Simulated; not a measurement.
# Cu started on a Cs site and a Cs vacancy in perovskite CsCaF3, 39 atoms, charge −1, part 2 of 3

unnamed code, PAW. Earlier steps stand in the parts before.

**3. HSE06 single point**

Contents of in.yaml:

```yaml
crystal:
  lattice:
    - [8.988828, 0.000000, 0.000000]
    - [0.000000, 8.988828, 0.000000]
    - [0.000000, 0.000000, 8.988828]
  atoms:
    - { symbol: Cs, position: [0.997046, 0.997004, 0.507699] }
    - { symbol: Cs, position: [0.997090, 0.507576, 0.997631] }
    - { symbol: Cs, position: [0.993753, 0.505523, 0.505566] }
    - { symbol: Cs, position: [0.507553, 0.997317, 0.997753] }
    - { symbol: Cs, position: [0.505387, 0.992923, 0.505494] }
    - { symbol: Cs, position: [0.504684, 0.504643, 0.992183] }
    - { symbol: Cu, position: [0.425678, 0.420446, 0.414387] }
    - { symbol: Ca, position: [0.239359, 0.239399, 0.239280] }
    - { symbol: Ca, position: [0.252392, 0.252683, 0.751291] }
    - { symbol: Ca, position: [0.251462, 0.752022, 0.252398] }
    - { symbol: Ca, position: [0.250964, 0.752211, 0.752107] }
    - { symbol: Ca, position: [0.752549, 0.250918, 0.251600] }
    - { symbol: Ca, position: [0.751771, 0.251313, 0.751422] }
    - { symbol: Ca, position: [0.750921, 0.750714, 0.252020] }
    - { symbol: Ca, position: [0.751929, 0.752007, 0.752571] }
    - { symbol: F, position: [0.260498, 0.261027, 0.999651] }
    - { symbol: F, position: [0.270412, 0.270151, 0.496102] }
    - { symbol: F, position: [0.258637, 0.738367, 0.003470] }
    - { symbol: F, position: [0.245619, 0.753599, 0.501605] }
    - { symbol: F, position: [0.738918, 0.258655, 0.002809] }
    - { symbol: F, position: [0.750973, 0.247059, 0.500873] }
    - { symbol: F, position: [0.742745, 0.742701, 0.002403] }
    - { symbol: F, position: [0.760349, 0.760170, 0.502264] }
    - { symbol: F, position: [0.000029, 0.261194, 0.262665] }
    - { symbol: F, position: [0.003258, 0.257979, 0.735167] }
    - { symbol: F, position: [0.002390, 0.736196, 0.258278] }
    - { symbol: F, position: [0.001545, 0.744047, 0.744469] }
    - { symbol: F, position: [0.497069, 0.263937, 0.262698] }
    - { symbol: F, position: [0.501407, 0.246736, 0.755255] }
    - { symbol: F, position: [0.500523, 0.752390, 0.248731] }
    - { symbol: F, position: [0.501379, 0.760551, 0.760439] }
    - { symbol: F, position: [0.260940, 0.999913, 0.262350] }
    - { symbol: F, position: [0.258106, 0.003619, 0.736085] }
    - { symbol: F, position: [0.266616, 0.496626, 0.265869] }
    - { symbol: F, position: [0.245668, 0.501814, 0.755710] }
    - { symbol: F, position: [0.737403, 0.002084, 0.258596] }
    - { symbol: F, position: [0.743760, 0.001728, 0.743853] }
    - { symbol: F, position: [0.750784, 0.500178, 0.248895] }
    - { symbol: F, position: [0.760621, 0.501647, 0.760264] }
  symmetry: { detect: false }
kpoints:
  mp_grid: { grid: [1, 1, 1], shift: [0.25, 0.25, 0.25] }
hamiltonian:
  xc: hse06
total_charge: -1
scf:
  occupations: { method: fermi_dirac, width: 0.01 }
output:
  forces: true
  eigenvalues: true
  populations: true
  charged_corrections: { epsilon: 8 }
  eigenstates: { kpoints: [[0.25, 0.25, 0.25]], e_range: [-6.0, 6.0], localisation: true }
```

The run is started by

```sh
$ dft run in.yaml --threads 8 --pin off --max-ram 13300MiB --runs-dir r --events-out ev --progress --plain
```

Output:

```text
Pseudopotentials: kind: paw
Functional definition: HSE06
  parameter a = 0.25
  parameter omega = 0.11/bohr
  exchange = pbe_x - a*pbe_x_sr(omega) + a*exact_x_sr(omega)
  correlation = pbe_c
Crystal: 39 atoms, lattice volume = 726.289 Å³
Basis set: ecut = 420 eV, 14147 PW (Γ), exchange–correlation on 128×128×128 points (8 copies of the dense FFT grid, shifted against one another)
Bands: 200, of which v1, the nominal top of the filled ones, is band 161 counted from 1 (160 counted from 0)
Symmetry: 1 space group operations
k-points: 1
Non-local potential: Cs, projectors of the file, l = 0: 3, l = 1: 2, l = 2: 2, l = 3: 2
Non-local potential: Cu, projectors of the file, l = 0: 3, l = 1: 2, l = 2: 3, l = 3: 1
Non-local potential: Ca, projectors of the file, l = 0: 3, l = 1: 2, l = 2: 2
Non-local potential: F, projectors of the file, l = 0: 2, l = 1: 2, l = 2: 1
PAW form: soft (Blöchl's): semilocal exchange-correlation on the pseudo side does not see the compensation charge
PAW frozen core: Cs, regenerated for the run's functional, and the local potential with it (the file was generated under x = pbe(κ = 0.804, μ = 0.2195149727645171), c = pbe(β = 0.06672455060314922))
PAW frozen core: Cu, regenerated for the run's functional, and the local potential with it (the file was generated under x = pbe(κ = 0.804, μ = 0.2195149727645171), c = pbe(β = 0.06672455060314922))
PAW frozen core: Ca, regenerated for the run's functional, and the local potential with it (the file was generated under x = pbe(κ = 0.804, μ = 0.2195149727645171), c = pbe(β = 0.06672455060314922))
PAW frozen core: F, regenerated for the run's functional, and the local potential with it (the file was generated under x = pbe(κ = 0.804, μ = 0.2195149727645171), c = pbe(β = 0.06672455060314922))
PAW one-centre angular grid: Cs, 194 points (default); XC on 96 Gauss nodes
PAW one-centre angular grid: Cu, 590 points (default); XC on 64 Gauss nodes
PAW one-centre angular grid: Ca, 110 points (default); XC on 64 Gauss nodes
PAW one-centre angular grid: F, 110 points (default); XC on 64 Gauss nodes
Initial density: superposition of atomic densities (neutral atoms scaled as one to the charged cell's electrons: chi_scale 0, normalization atom), corrected by the library's trained network
Initial wavefunctions: pseudopotential atomic-orbital guess
Functional: x = pbe(κ = 0.804, μ = 0.2195149727645171), c = pbe(β = 0.06672455060314922), warm-up for x = pbe(κ = 0.804, μ = 0.2195149727645171) + 0.25 (exact − pbe) at short range (hse, ω = 0.20786987370883472 Å⁻¹), c = pbe(β = 0.06672455060314922); HSE06 as pw.x's `hse` composes it (authors' and Libxc's form: `xc: wpbeh`)
SCF iter   1: F=—  HF=-74643.825740 eV  |F-HF|=—  |Δ(HF+E_count)|=         —  Δρ=1.03e-2  dr2=4.90e-1  ethr=1.77e-3  ⟨swp⟩=15.0  Hψ=1197  notcnv=0
preconditioner: auto → none  [insulator: Δε(μ)=1.554 eV  Ē_g=16.325 eV  σ=0.010 eV  W_gap=1.00  n_scr=170 (ndim 8)  ℏωp=23.8 eV  f_vac=0.111  D(μ)=0.00/eV (n_scr^D=0)]
SCF iter   2: F=—  HF=-74643.766458 eV  |F-HF|=—  |Δ(HF+E_count)|=   5.93e-2  Δρ=6.98e-3  dr2=2.24e-1  ethr=1.52e-4  ⟨swp⟩=7.0  Hψ=634  notcnv=0
iter 3 solved again at ethr=4.29e-6 eV; its pass at ethr=6.96e-5 eV (dr2=1.38e-2 eV) is discarded
SCF iter   3: F=—  HF=-74643.699596 eV  |F-HF|=—  |Δ(HF+E_count)|=   6.69e-2  Δρ=1.64e-3  dr2=1.26e-2  ethr=4.29e-6  ⟨swp⟩=8.0  Hψ=1066  notcnv=0
eigensolver tolerance schedule: the retry pair's looser diagonalisation over-reported the residual by 0.10 of it (diagonalisation noise at 0.11 of the residual, at the tolerance the schedule requests for it); recorded, not acted on — ethr = c·dr2/N_el stays at c = 1.0e-1
SCF iter   4: F=—  HF=-74643.698117 eV  |F-HF|=—  |Δ(HF+E_count)|=   1.48e-3  Δρ=6.07e-4  dr2=2.18e-3  ethr=3.90e-6  ⟨swp⟩=7.0  Hψ=541  notcnv=0
SCF iter   5: F=—  HF=-74643.698702 eV  |F-HF|=—  |Δ(HF+E_count)|=   5.84e-4  Δρ=2.43e-4  dr2=2.57e-4  ethr=6.78e-7  ⟨swp⟩=7.0  Hψ=522  notcnv=0
SCF iter   6: F=-74643.699097 eV  HF=-74643.699152 eV  |F-HF|=5.43e-5  |Δ(HF+E_count)|=   4.50e-4  Δρ=1.20e-4  dr2=7.58e-5  ethr=7.97e-8  ⟨swp⟩=4.0  Hψ=454  notcnv=0
SCF 1 stopped early in 6 iterations: F = -74643.699097 eV  dr2 = 7.58e-5
Initial density: handed on by an earlier stage of this run
Initial wavefunctions: those handed on with the density
Functional: x = pbe(κ = 0.804, μ = 0.2195149727645171) + 0.25 (exact − pbe) at short range (hse, ω = 0.20786987370883472 Å⁻¹), c = pbe(β = 0.06672455060314922); HSE06 as pw.x's `hse` composes it (authors' and Libxc's form: `xc: wpbeh`)
Exchange kernel: α = 0.2500, screened, ω = 0.2079 Å⁻¹, Wigner–Seitz truncation, v(0) = 849.2312 eV·Å³, q-mesh 1×1×1, nearest image of the exchange supercell L = 8.99 Å, pair-density grid 45×45×45, without the augmentation charges, whose exchange is taken in its separable form (sized by the pseudopotential files, 64×64×64 at the most)
Frozen-core exchange: fock
SCF iter   1: F=—  HF=-74675.837608 eV  |F-HF|=—  |Δ(HF+E_count)|=         —  Δρ=1.12e-2  dr2=9.17e-1  ethr=2.35e-7  ⟨swp⟩=15.0  Hψ=1350  notcnv=0
preconditioner: auto → none  [insulator: Δε(μ)=4.952 eV  Ē_g=19.198 eV  σ=0.010 eV  W_gap=1.00  n_scr=170 (ndim 8)  ℏωp=23.8 eV  f_vac=0.107  D(μ)=0.00/eV (n_scr^D=0)]
SCF iter   2: F=—  HF=-74675.624537 eV  |F-HF|=—  |Δ(HF+E_count)|=   2.13e-1  Δρ=7.46e-3  dr2=1.64e-1  ethr=2.35e-7  ⟨swp⟩=11.0  Hψ=1066  notcnv=0
SCF iter   3: F=—  HF=-74675.666425 eV  |F-HF|=—  |Δ(HF+E_count)|=   4.19e-2  Δρ=3.12e-3  dr2=3.81e-2  ethr=2.35e-7  ⟨swp⟩=8.0  Hψ=925  notcnv=0
SCF iter   4: F=—  HF=-74675.655011 eV  |F-HF|=—  |Δ(HF+E_count)|=   1.14e-2  Δρ=1.14e-3  dr2=6.54e-3  ethr=2.35e-7  ⟨swp⟩=5.0  Hψ=705  notcnv=0
SCF iter   5: F=—  HF=-74675.653606 eV  |F-HF|=—  |Δ(HF+E_count)|=   1.40e-3  Δρ=6.20e-4  dr2=2.76e-3  ethr=2.35e-7  ⟨swp⟩=4.0  Hψ=607  notcnv=0
SCF iter   6: F=—  HF=-74675.667271 eV  |F-HF|=—  |Δ(HF+E_count)|=   1.37e-2  Δρ=1.10e-3  dr2=5.26e-3  ethr=2.35e-7  ⟨swp⟩=6.0  Hψ=719  notcnv=0
SCF iter   7: F=-74675.665366 eV  HF=-74675.665415 eV  |F-HF|=4.97e-5  |Δ(HF+E_count)|=   1.86e-3  Δρ=7.10e-5  dr2=3.66e-5  ethr=2.35e-7  ⟨swp⟩=5.0  Hψ=595  notcnv=0
SCF 2 stopped early in 7 iterations: F = -74675.665366 eV  dr2 = 3.66e-5
  Residual-converged pass: ⟨swp⟩=4.0  Hψ=621  notcnv=0  max |occ|·‖R‖ = 5.2e-6 eV (tolerance 6.7e-6 eV)  dr2=3.71e-5  dr2_onsite=5.19e-6  max |Δocc| = 0.0e0
hybrid outer 1: dexx = +1.260e-1 eV, tail = 2.82e-4 eV
SCF iter   1: F=—  HF=-74675.665181 eV  |F-HF|=—  |Δ(HF+E_count)|=         —  Δρ=1.21e-4  dr2=6.38e-5  ethr=4.37e-7  ⟨swp⟩=9.0  Hψ=633  notcnv=0
preconditioner: auto → none  [insulator: Δε(μ)=4.381 eV  Ē_g=19.036 eV  σ=0.010 eV  W_gap=1.00  n_scr=170 (ndim 8)  ℏωp=23.8 eV  f_vac=0.116  D(μ)=0.00/eV (n_scr^D=0)]
SCF iter   2: F=—  HF=-74675.665160 eV  |F-HF|=—  |Δ(HF+E_count)|=   2.13e-5  Δρ=1.72e-5  dr2=1.20e-6  ethr=1.93e-8  ⟨swp⟩=4.0  Hψ=457  notcnv=0
SCF iter   3: F=—  HF=-74675.665165 eV  |F-HF|=—  |Δ(HF+E_count)|=   4.34e-6  Δρ=1.38e-5  dr2=7.69e-7  ethr=2.10e-10  ⟨swp⟩=8.0  Hψ=725  notcnv=0
SCF iter   4: F=—  HF=-74675.665164 eV  |F-HF|=—  |Δ(HF+E_count)|=   2.38e-7  Δρ=1.63e-6  dr2=4.26e-8  ethr=2.10e-10  ⟨swp⟩=4.0  Hψ=470  notcnv=0
SCF iter   5: F=—  HF=-74675.665164 eV  |F-HF|=—  |Δ(HF+E_count)|=   1.14e-7  Δρ=1.49e-6  dr2=1.58e-8  ethr=1.61e-11 (applied; sched 4.21e-12)  ⟨swp⟩=9.0  Hψ=654  notcnv=0
SCF iter   6: F=-74675.665164 eV  HF=-74675.665164 eV  |F-HF|=2.36e-9  |Δ(HF+E_count)|=   9.02e-9  Δρ=8.01e-7  dr2=3.80e-9  ethr=1.39e-11 (applied; sched 3.45e-12)  ⟨swp⟩=11.0  Hψ=563  notcnv=0
SCF 3 converged in 6 iterations: F = -74675.665164 eV  dr2 = 3.80e-9
  Residual-converged pass: ⟨swp⟩=3.0  Hψ=364  notcnv=0  max |occ|·‖R‖ = 1.9e-6 eV (tolerance 2.0e-6 eV)  dr2=3.77e-9  dr2_onsite=8.31e-10  max |Δocc| = 0.0e0
[... from here the SCF cycle lines were not kept, up to the last twenty ...]
hybrid outer 2: dexx = +5.323e-6 eV, tail = 8.95e-8 eV, Δε = 1.05e-2 eV (about 2.37e-4 eV left of the loop's levels), ΔF = 5.27e-3 eV/Å (tail 5.12e-4)
NSCF: frozen V_eff on 1 k-points
hybrid SCF converged: 2 outer / 13 inner (+6 warm-up), last move |dexx| = 5.32e-6 eV, tail = 8.95e-8 eV
Stability not checked: this state was not tested for a lower state beside it, because the functional holds exact exchange (a hybrid, or Hartree-Fock), whose exchange loop this test does not read (fock_operator; see scf.lower_state_search)
Free energy (F): -74675.665165 eV
Harris-Foulkes:  -74675.665165 eV  (|F-HF|=2.36e-9)
Internal energy: -74675.665165 eV  (E = F + TS)
E sigma→0 (E₀):  -74675.665165 eV
Fermi energy:    5.629003 eV
--- Per-component energies (eV) ---
  E_band       = -3379.294403
  E_kinetic    = 8429.668967
  E_local      = -31237.861534  (includes V_loc(G=0)·N_el)
  E_nonlocal   = 2845.347309
  E_hartree    = 12402.370283
  E_xc         = -3345.656644
  E_vxc        = -3766.988618  (∫ρ·V_xc dr)
  E_exx        = -1081.758255  (= α·E_x^exact, valence–valence)
  E_paw        = -43571.948563  (= ΣΔE_a)
  E_vpaw       = -2290.732364  (= ΣTr[D̂ρ^β])
  E_aug_tail   = 0.049544  (compensation charges beyond the density's cutoff)
  E_ewald      = -19112.761659
  E_core_change = -3.114622  (= ΣΔE_core)
  E_smearing   = -0.000000  (= −TS)
  E_closure    = 0.000008  (closes the sum)
  E_deformation_potential = -13.265419  (in the stress; not in F)
  Σ components = -74675.665165   (vs F -74675.665165, Δ=0.00e0)
--- Forces (eV/Å), atoms counted from 1 ---
  atom   1  Cs     0.02634569     0.02725059    -0.02087918
  atom   2  Cs     0.03028667    -0.02311577     0.02536895
  atom   3  Cs     0.01417075    -0.02536872    -0.02095747
  atom   4  Cs    -0.02528937     0.02848029     0.02579673
  atom   5  Cs    -0.02898872     0.02085608    -0.02199797
  atom   6  Cs    -0.01895753    -0.01521217     0.02668523
  atom   7  Cu     0.25673285     0.27709020     0.28088249
  atom   8  Ca    -0.03306438    -0.03624384    -0.02397655
  atom   9  Ca    -0.03341340    -0.02978422     0.00232728
  atom  10  Ca    -0.03450063    -0.00078713    -0.03253974
  atom  11  Ca    -0.01025878     0.02252910     0.01940689
  atom  12  Ca    -0.00445012    -0.02989508    -0.03190087
  atom  13  Ca     0.02481849    -0.01420734     0.01962325
  atom  14  Ca     0.02253429     0.01948187    -0.01513308
  atom  15  Ca     0.00735834     0.01367112     0.01426146
  atom  16  F     -0.02444126    -0.01901732    -0.01856497
  atom  17  F     -0.08768550    -0.09880883     0.00980620
  atom  18  F     -0.02073759     0.02980408    -0.00379933
  atom  19  F      0.02626867    -0.03252902     0.00260705
  atom  20  F      0.03211560    -0.02110295    -0.00609948
  atom  21  F     -0.02629404     0.02219262     0.00334281
  atom  22  F      0.02884528     0.02861081     0.00036587
  atom  23  F     -0.03494794    -0.03615365    -0.00169643
  atom  24  F     -0.01283562    -0.01491324    -0.01533154
  atom  25  F     -0.00640837    -0.01770438     0.02860180
  atom  26  F     -0.00566096     0.02655928    -0.02053365
  atom  27  F     -0.00456565     0.02716196     0.02745512
  atom  28  F      0.01855558    -0.08731120    -0.08759999
  atom  29  F      0.00795771     0.02237170    -0.03030457
  atom  30  F      0.00945838    -0.03036004     0.01992853
  atom  31  F      0.00534111    -0.03714841    -0.03626008
  atom  32  F     -0.02117591    -0.01157025    -0.01519585
  atom  33  F     -0.01742884    -0.00330031     0.03151824
  atom  34  F     -0.07752638     0.01386169    -0.09345499
  atom  35  F      0.02565978     0.00200367    -0.03271228
  atom  36  F      0.03057210    -0.00397779    -0.02210885
  atom  37  F      0.02592217     0.00123126     0.02828170
  atom  38  F     -0.02755475     0.00591792     0.01934699
  atom  39  F     -0.03708773    -0.00090793    -0.03486811
  max |Σ_I F_I| component: 3.45e-4 eV/Å
--- Charged-cell corrections in eV (Makov–Payne, q = -1.000 e, ε = 8.000) ---
  F (periodic)     = -74675.665165  (uncorrected; the corrections below are reported, never added to it)
  E_corr1          = +0.284075  (monopole, q²α_M/2εL)
  F Makov-Payne    = -74675.381089  (F + E_corr1; no measured alignment; for a localised charge, not one spread in a band: unchecked)
--- Band table (eV) ---
  k-point 0: bands = ["-111.0960", "-67.0815", "-66.9848", "-66.9829", "-37.8073", "-37.3945", "-37.3928", "-37.3911", "-37.2833", "-37.2809", "-37.2754", "-37.2610", "-21.4166", "-21.2899", "-21.2437", "-20.9202", "-20.8945", "-20.8434", "-20.6340", "-20.6308", "-20.6074", "-20.5935", "-20.5889", "-20.5749", "-20.5533", "-20.5470", "-20.5230", "-20.3868", "-20.3366", "-20.3326", "-20.2973", "-20.2920", "-20.2863", "-20.2678", "-20.2623", "-20.2579", "-17.6021", "-17.5992", "-17.5856", "-17.4038", "-17.4027", "-17.3879", "-17.2881", "-17.2481", "-17.2462", "-16.9057", "-16.9039", "-16.9012", "-16.9006", "-16.8994", "-16.8967", "-16.8466", "-16.8444", "-16.8389", "-16.7164", "-16.6732", "-16.6722", "-16.4517", "-16.4391", "-16.4379", "-16.4152", "-16.4115", "-16.4008", "-16.3976", "-16.3608", "-16.3578", "-3.9468", "-3.9441", "-3.8368", "-3.8311", "-3.8018", "-3.8014", "-3.6960", "-3.6937", "-3.6004", "-3.5983", "-3.5480", "-3.5381", "-3.4763", "-3.4706", "-3.4687", "-3.4312", "-3.4285", "-3.3745", "-2.2408", "-1.6516", "-1.6458", "-1.6167", "-1.4407", "-1.3927", "-1.1826", "-1.1413", "-1.1384", "-1.0471", "-1.0466", "-1.0005", "-0.8834", "-0.8819", "-0.8572", "-0.8066", "-0.7973", "-0.7903", "-0.7568", "-0.7565", "-0.7278", "-0.6805", "-0.6756", "-0.6601", "-0.5161", "-0.5021", "-0.4906", "-0.4734", "-0.4128", "-0.3625", "-0.3425", "-0.3420", "-0.3333", "-0.3276", "-0.3121", "-0.3113", "-0.2804", "-0.2557", "-0.2546", "-0.1759", "-0.1495", "-0.1461", "-0.1259", "-0.1248", "-0.1045", "-0.0890", "-0.0730", "-0.0682", "-0.0246", "-0.0232", "0.0019", "0.0462", "0.0645", "0.0654", "0.1081", "0.1142", "0.1289", "0.1313", "0.1517", "0.1540", "0.2087", "0.2348", "0.2433", "0.2553", "0.2787", "0.2805", "0.3201", "0.3221", "0.3389", "0.3926", "0.3942", "0.3990", "2.9329", "3.0420", "3.0535", "3.4298", "3.4338", "7.8190", "10.0084", "10.9693", "10.9791", "11.0070", "11.3847", "11.3854", "11.4267", "11.5217", "11.5263", "11.6872", "11.6891", "11.7352", "11.7500", "11.7530", "11.7902", "11.8142", "11.8365", "11.8579", "11.8701", "11.9641", "11.9672", "11.9891", "12.0564", "12.0590", "12.0781", "12.1952", "12.1985", "12.3049", "12.3201", "12.3573", "12.3602", "12.4879", "12.4925", "12.5483", "12.6219", "12.6306", "12.8188", "12.8292"]
--- Löwdin populations: 39 sites ---
  site symbol       q [e]
     0     Cs      8.0933
     1     Cs      8.0935
     2     Cs      8.1029
     3     Cs      8.0937
     4     Cs      8.1030
     5     Cs      8.1031
     6     Cu     18.2231
     7     Ca      8.2300
     8     Ca      8.2321
     9     Ca      8.2323
    10     Ca      8.2339
    11     Ca      8.2324
    12     Ca      8.2339
    13     Ca      8.2340
    14     Ca      8.2394
    15      F      7.8049
    16      F      7.7654
    17      F      7.8074
    18      F      7.8057
    19      F      7.8074
    20      F      7.8050
    21      F      7.8079
    22      F      7.8078
    23      F      7.8049
    24      F      7.8075
    25      F      7.8075
    26      F      7.8079
    27      F      7.7641
    28      F      7.8057
    29      F      7.8050
    30      F      7.8079
    31      F      7.8049
    32      F      7.8075
    33      F      7.7651
    34      F      7.8060
    35      F      7.8074
    36      F      7.8079
    37      F      7.8046
    38      F      7.8079
  spilling = 0.006480 (of n_electrons = 322.000000)
```

Run time: 2.3 min. Hardware: 8 threads of Arm Neoverse-V1, shared host; peak memory 3 GiB.

Spacing of the frontier levels at the single k point (¼, ¼, ¼): 4.39 eV (3.434 to 7.819 eV).

Frontier states and how far they spread:

| level (eV) | spin | filling | atoms sharing it | main element | its share | largest atom |
| --- | --- | --- | --- | --- | --- | --- |
| -0.50 | both | 2.00 | 1.1 | Cu | 0.95 | Cu7 (0.95) |
| -0.39 | both | 2.00 | 1.1 | Cu | 0.95 | Cu7 (0.95) |
| -0.38 | both | 2.00 | 1.1 | Cu | 0.95 | Cu7 (0.95) |
| 0.00 | both | 2.00 | 1.2 | Cu | 0.90 | Cu7 (0.90) |
| 0.00 | both | 2.00 | 1.2 | Cu | 0.90 | Cu7 (0.90) |
| 4.39 | both | 0.00 | 2.9 | Cu | 0.58 | Cu7 (0.58) |

On these atoms HSE06 leaves forces up to 0.47 eV/Å (on Cu7), as they were relaxed at another level of theory (and may have been on other k points).

(Part 2 of 3 ends here.)
